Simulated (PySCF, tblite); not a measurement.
**C5H13BGe: geometry, infrared bands and NMR shifts**

What infrared bands and NMR shifts should C5H13BGe (`B[C](=C)[Ge]([CH3])([CH3])[CH3]`) show?

The runs use tblite 0.8.0 and PySCF 2.14.0, with density-fitted response routines of our own; the level of theory stands in each step. All values are computed, except where a source is named. Atoms count from 0, in the outputs and in this text.

## 1. The starting structure

20 atoms, charge 0, multiplicity 1; geometry from: force field or distance geometry start.

Bonds of the start (Å): B0–C1 1.60, C1–C2 1.33, C1–Ge3 1.91, Ge3–C4 1.91, Ge3–C5 1.97, Ge3–C6 1.96, B0–H7 1.19, B0–H8 1.20, C2–H9 1.08, C2–H10 1.10, C4–H11 1.13, C4–H12 1.13, C4–H13 1.11, C5–H14 1.09, C5–H15 1.11, C5–H16 1.11, C6–H17 1.12, C6–H18 1.10, C6–H19 1.11.

## 2. Geometry optimisation with GFN2-xTB

Job settings and geometry (Å):

```
{"job": {"kind": "relax", "xc": "GFN2-xTB", "basis": "xTB"}, "charge": 0, "multiplicity": 1}
B      2.061600    -0.763500     1.289600
C      1.497700    -0.052600    -0.024200
C      2.341600     0.381600    -0.953400
Ge    -0.396300     0.121200    -0.156800
C     -1.001800     1.850900    -0.692200
C     -1.136700    -0.179600     1.642500
C     -1.161300    -1.325900    -1.242300
H      1.594600    -0.337400     2.298800
H      2.090300    -1.962900     1.230900
H      3.412500     0.277200    -0.858100
H      1.944700     0.868500    -1.857600
H     -2.089600     1.805600    -0.977100
H     -0.951500     2.538000     0.200000
H     -0.391000     2.221100    -1.539200
H     -0.617300    -0.997400     2.139900
H     -2.206200    -0.430600     1.480300
H     -1.074200     0.781500     2.198500
H     -0.811300    -2.291400    -0.803700
H     -0.857500    -1.235000    -2.295800
H     -2.253600    -1.258600    -1.083200
```

Launch:

```console
> OMP_NUM_THREADS=1 python probes_run.py task.json out
```

This one command runs all jobs of the session in turn.

Output:

```text
step      E/eV     max force
  0    -554.77482    2.860
  1    -555.11734    1.910
  2    -555.31405    1.006
  3    -555.38028    0.583
  4    -555.45588    0.649
  5    -555.47867    0.472
  6    -555.49356    0.336
  7    -555.50931    0.311
  8    -555.52167    0.411
  9    -555.53478    0.325
 10    -555.54254    0.188
 11    -555.54739    0.182
 12    -555.55085    0.147
 13    -555.55456    0.178
 14    -555.55815    0.168
 15    -555.56161    0.235
 16    -555.56557    0.256
 17    -555.57101    0.196
 18    -555.57823    0.243
 19    -555.58676    0.250
 20    -555.59497    0.298
 21    -555.60061    0.251
 22    -555.60333    0.124
 23    -555.60470    0.102
 24    -555.60578    0.093
 25    -555.60704    0.121
 26    -555.60847    0.115
 27    -555.60994    0.087
 28    -555.61129    0.099
 29    -555.61249    0.124
 30    -555.61349    0.112
 31    -555.61424    0.071
 32    -555.61478    0.058
 33    -555.61526    0.057
 34    -555.61581    0.076
 35    -555.61640    0.074
 36    -555.61691    0.051
 37    -555.61728    0.042
 38    -555.61758    0.041
 39    -555.61788    0.052
 40    -555.61819    0.045
 41    -555.61842    0.033
 42    -555.61860    0.031
 43    -555.61879    0.038
 44    -555.61906    0.056
 45    -555.61940    0.056
 46    -555.61969    0.052
 47    -555.61989    0.040
 48    -555.62007    0.034
 49    -555.62032    0.053
 50    -555.62063    0.054
 51    -555.62093    0.040
 52    -555.62117    0.048
 53    -555.62140    0.045
 54    -555.62171    0.047
 55    -555.62208    0.058
 56    -555.62242    0.047
 57    -555.62266    0.042
 58    -555.62287    0.040
 59    -555.62312    0.038
 60    -555.62338    0.036
 61    -555.62358    0.032
 62    -555.62373    0.037
 63    -555.62388    0.042
 64    -555.62408    0.047
 65    -555.62432    0.045
 66    -555.62454    0.032
 67    -555.62472    0.035
 68    -555.62493    0.047
 69    -555.62523    0.063
 70    -555.62565    0.057
 71    -555.62593    0.044
 72    -555.62613    0.031
 73    -555.62624    0.021
 74    -555.62631    0.021
 75    -555.62637    0.027
 76    -555.62644    0.030
 77    -555.62650    0.022
 78    -555.62654    0.013
 79    -555.62657    0.017
 80    -555.62661    0.020
 81    -555.62665    0.016
 82    -555.62668    0.013
 83    -555.62671    0.012
 84    -555.62674    0.014
 85    -555.62679    0.020
 86    -555.62691    0.032
 87    -555.62710    0.047
 88    -555.62736    0.045
 89    -555.62757    0.028
 90    -555.62771    0.023
 91    -555.62779    0.024
 92    -555.62785    0.025
 93    -555.62789    0.013
 94    -555.62792    0.008
```

The steps of the relaxation: (not every step is listed)

```
step  energy from step 0 (eV)  largest force (eV/Å)
   0                   0.0000                2.8599
   1                  -0.3425                1.9099
   2                  -0.5392                1.0060
   3                  -0.6055                0.5831
   4                  -0.6811                0.6491
   5                  -0.7038                0.4719
   6                  -0.7187                0.3363
   7                  -0.7345                0.3113
   8                  -0.7468                0.4106
  16                  -0.7908                0.2557
  24                  -0.8310                0.0930
  32                  -0.8400                0.0581
  40                  -0.8434                0.0453
  48                  -0.8453                0.0340
  56                  -0.8476                0.0471
  64                  -0.8493                0.0470
  72                  -0.8513                0.0314
  80                  -0.8518                0.0203
  88                  -0.8525                0.0453
  89                  -0.8528                0.0282
  90                  -0.8529                0.0226
  91                  -0.8530                0.0239
  92                  -0.8530                0.0251
  93                  -0.8531                0.0125
  94                  -0.8531                0.0084
```

Close pairs (by a distance rule), those that changed most:

```
  bond  before (Å)  after (Å)  change (Å)
C1–Ge3       1.907      2.017      +0.110
Ge3–C4       1.909      1.994      +0.085
 B0–C1       1.597      1.523      -0.074
C4–H12       1.127      1.086      -0.042
C4–H11       1.125      1.086      -0.039
C6–H17       1.117      1.086      -0.031
 B0–H8       1.201      1.172      -0.029
Ge3–C6       1.964      1.993      +0.029
```

The end geometry stands in the next job.

## 3. Harmonic vibrations with GFN2-xTB

Job settings and geometry (Å):

```
{"job": {"kind": "ir", "xc": "GFN2-xTB", "basis": "xTB"}, "charge": 0, "multiplicity": 1}
B      1.977871    -0.816766     1.312328
C      1.566595    -0.063176     0.054658
C      2.252219     0.476875    -0.942003
Ge    -0.444468     0.054290    -0.042994
C     -0.975863     1.841795    -0.749697
C     -1.286981    -0.206699     1.741023
C     -1.098617    -1.360441    -1.285156
H      2.190478    -0.230657     2.303874
H      1.992391    -1.988436     1.315713
H      3.331358     0.429361    -0.982185
H      1.779503     0.990507    -1.768140
H     -2.059889     1.903492    -0.789081
H     -0.611241     2.638227    -0.108240
H     -0.591064     2.005453    -1.751257
H     -1.050412    -1.188456     2.140411
H     -2.367576    -0.119411     1.667050
H     -0.933864     0.538749     2.447181
H     -0.846442    -2.346405    -0.907112
H     -0.651040    -1.248548    -2.268198
H     -2.178105    -1.299077    -1.391212
```

Output:

```text
mode    cm-1     km/mol
  1     -22.6      0.04
  2      92.0      0.04
  3     109.2      0.45
  4     114.0      0.34
  5     117.8      0.21
  6     127.9      0.44
  7     150.0      1.21
  8     157.1      1.68
  9     166.5      3.12
 10     172.0      1.06
 11     182.9      0.60
 12     282.8      4.96
 13     343.5      5.40
 14     463.9     13.49
 15     536.7     33.68
 16     571.3     59.76
 17     575.3     56.10
 18     639.2      3.19
 19     703.7      0.18
 20     737.3     26.74
 21     742.2     37.12
 22     797.6     65.31
 23     800.1    112.18
 24     800.6    127.98
 25     812.4    213.22
 26     850.6      3.24
 27     898.1     34.81
 28     934.1     23.05
 29    1071.2     14.30
 30    1180.2     85.05
 31    1309.9      2.58
 32    1312.9      2.38
 33    1321.8      1.75
 34    1433.7      3.22
 35    1457.0      0.04
 36    1459.8      0.32
 37    1462.0      0.12
 38    1464.3      0.88
 39    1466.4      0.90
 40    1470.0      0.62
 41    1681.2      0.59
 42    2606.3    128.10
 43    2634.0    130.48
 44    3016.4      0.44
 45    3017.2      1.01
 46    3020.6     47.65
 47    3024.2      9.98
 48    3027.2     22.79
 49    3027.3     11.26
 50    3028.3     18.82
 51    3030.8     44.34
 52    3031.4     29.01
 53    3037.4     77.90
 54    3053.6     61.00
```

Which atoms move in the most intense modes:

```
cm⁻¹  km/mol                                   atoms
 798    65.3             H13 22 %, H12 20 %, C4 11 %
 800   112.2  H14 19 %, H17 16 %, H16 12 %, H18 11 %
 801   128.0            H19 16 %, H15 16 %, H16 15 %
 812   213.2               H7 31 %, H8 31 %, B0 27 %
1180    85.0               H8 34 %, H7 34 %, B0 25 %
2606   128.1                        H8 56 %, H7 40 %
2634   130.5               H7 53 %, H8 36 %, B0 11 %
3037    77.9                      H10 63 %, H13 21 %
```

## 4. Shielding tensors: PBE0/pcSseg-1

The job, as its differences from that of step 3:

```diff
@@ -1,2 +1,2 @@
-{"job": {"kind": "ir", "xc": "GFN2-xTB", "basis": "xTB"}, "charge": 0, "multiplicity": 1}
+{"job": {"kind": "nmr", "xc": "PBE0", "basis": "pcSseg-1"}, "charge": 0, "multiplicity": 1}
 B      1.977871    -0.816766     1.312328
```

Method: GIAO PBE0/pcSseg-1 NMR shielding, non-relativistic, gas phase.

Output:

```text
coarse grid: 70632 points
cycle   1  E = -2299.2636364007  dE = -4.227e-01  |g| = 1.003e+00  |ddm| = 3.919e+00
cycle   2  E = -2299.2253011551  dE =  3.834e-02  |g| = 1.073e+00  |ddm| = 1.201e+00
cycle   3  E = -2299.3812528517  dE = -1.560e-01  |g| = 7.687e-02  |ddm| = 7.285e-01
cycle   4  E = -2299.3819062173  dE = -6.534e-04  |g| = 2.575e-02  |ddm| = 7.302e-02
cycle   5  E = -2299.3820529036  dE = -1.467e-04  |g| = 4.552e-03  |ddm| = 2.366e-02
cycle   6  E = -2299.3820565810  dE = -3.677e-06  |g| = 2.954e-03  |ddm| = 6.936e-03
final grid: 150128 points
cycle   7  E = -2299.3820486270  dE =  5.080e-06  |g| = 5.320e-03  |ddm| = 8.013e-03
cycle   8  E = -2299.3820310859  dE =  1.754e-05  |g| = 9.757e-03  |ddm| = 1.255e-02
cycle   9  E = -2299.3820562280  dE = -2.514e-05  |g| = 2.133e-04  |ddm| = 7.834e-03
cycle  10  E = -2299.3820562408  dE = -1.286e-08  |g| = 3.419e-05  |ddm| = 2.686e-04
cycle  11  E = -2299.3820562410  dE = -1.583e-10  |g| = 2.487e-06  |ddm| = 2.387e-05
converged SCF energy = -2299.3820562410

GIAO shielding tensors (ppm)
atom      isotropic    diamagn.    paramagn.     s11        s22        s33       span
  0 B       21.973     193.947    -171.974    -51.357    -16.122    133.399    184.756
  1 C        6.118     264.949    -258.830    -73.578    -22.737    114.671    188.249
  2 C       65.873     252.419    -186.546    -32.269     59.645    170.244    202.513
  3 Ge    1347.555    2758.342   -1410.787   1309.084   1338.839   1394.743     85.659
  4 C      186.407     252.308     -65.901    176.879    185.466    196.876     19.997
  5 C      187.218     252.371     -65.154    182.343    184.658    194.653     12.310
  6 C      182.996     252.168     -69.172    173.322    181.835    193.831     20.510
  7 H       23.900      30.578      -6.678     16.168     25.679     29.854     13.686
  8 H       23.886      30.747      -6.861     16.034     25.744     29.880     13.846
  9 H       25.952      29.419      -3.467     24.347     24.399     29.109      4.762
 10 H       26.196      33.457      -7.261     23.004     24.252     31.332      8.329
 11 H       31.581      31.015       0.566     26.698     28.859     39.187     12.489
 12 H       31.431      31.549      -0.118     26.493     28.038     39.762     13.269
 13 H       31.056      31.920      -0.863     26.039     28.506     38.625     12.586
 14 H       31.603      31.557       0.046     26.616     28.742     39.451     12.834
 15 H       31.505      30.895       0.609     26.353     28.750     39.411     13.058
 16 H       31.345      31.536      -0.191     26.583     28.286     39.166     12.583
 17 H       31.227      31.649      -0.422     26.256     28.241     39.184     12.928
 18 H       31.285      31.761      -0.476     26.361     28.835     38.658     12.296
 19 H       31.543      31.015       0.528     26.661     28.619     39.348     12.688
```

Wall time 64 s (1 thread of Arm Neoverse N1, shared host); peak memory 1 GiB.

Shifts follow as δ = σ(reference) − σ, with reference shieldings (ppm) from runs at the same level and on the same kind of geometry: 1H TMS 31.72, 13C TMS 186.9, 11B BF3·OEt2 100.1, 73Ge GeMe4 1331. The references are single molecules in the gas phase. Atoms listed in one row are averaged.

```
                             atoms                               environment  σ (ppm)  δ (ppm)
                                C1           fully substituted alkene carbon      6.1    180.8
                                C2                      terminal =CH2 carbon     65.9    121.1
                        C4, C5, C6                methyl carbon bonded to Ge    185.5      1.4
                            H7, H8           hydrogen on a boron bonded to C    23.89     7.82
                                H9        hydrogen on a terminal =CH2 carbon    25.95     5.77
                               H10        hydrogen on a terminal =CH2 carbon    26.20     5.52
H11, H12, H13, H14, H15 and 4 more  hydrogen on a methyl carbon bonded to Ge    31.40     0.32
                                B0                    boron bonded to C, 2 H     22.0     78.1
                               Ge3                   germanium bonded to 4 C     1348      -17
```

The run also stored atomic charges by several schemes (e):

```
     atoms  Mulliken    IAO  Hirshfeld  ESP fit
        B0      0.24   0.03       0.13     0.52
        C1     -0.66  -0.32      -0.14    -0.34
        C2     -0.10  -0.30      -0.11    -0.46
       Ge3      0.65   0.94       0.44     0.94
C4, C5, C6     -0.52  -0.68      -0.21    -0.71
```

Mayer bond orders: B0–C1 1.02, C1–C2 1.96, C1–Ge3 0.81, Ge3–C4 1.02, Ge3–C5 1.03, Ge3–C6 1.02.

## 5. Results

| quantity | value |
| --- | --- |
| strongest single infrared mode (GFN2-xTB) | 812 cm⁻¹, 213 km/mol |
| zero-point energy (GFN2-xTB) | 99.4 kcal/mol |
| 13C shifts against TMS (PBE0/pcSseg-1, means over atoms taken as alike) | 180.8, 121.1, 1.4 ppm |
| 1H shifts against TMS (PBE0/pcSseg-1, means over atoms taken as alike) | 7.82, 5.77, 5.52, 0.32 ppm |
| 11B shifts against BF3·OEt2 (PBE0/pcSseg-1) | 78.1 ppm |
| 73Ge shifts against GeMe4 (PBE0/pcSseg-1) | -17 ppm |

**Reading.** Over 94 steps the energy fell by 0.853 eV; of the close pairs, C1–Ge3 changed most, 1.907 to 2.017 Å. The lowest mode is imaginary (23i cm⁻¹), so the xTB geometry is not a minimum. The strongest single mode, at 812 cm⁻¹, is spread over several atoms, H7, H8, B0 among them. Unscaled tight-binding wavenumbers are off by several per cent, some by more. Its intensities can rank the bands wrongly. At PBE0/pcSseg-1: Shielding is most anisotropic at C2 (span 203 ppm, paramagnetic term -187 ppm). Spin-orbit coupling is left out, which matters for shieldings and couplings at and beside the heavy atoms.
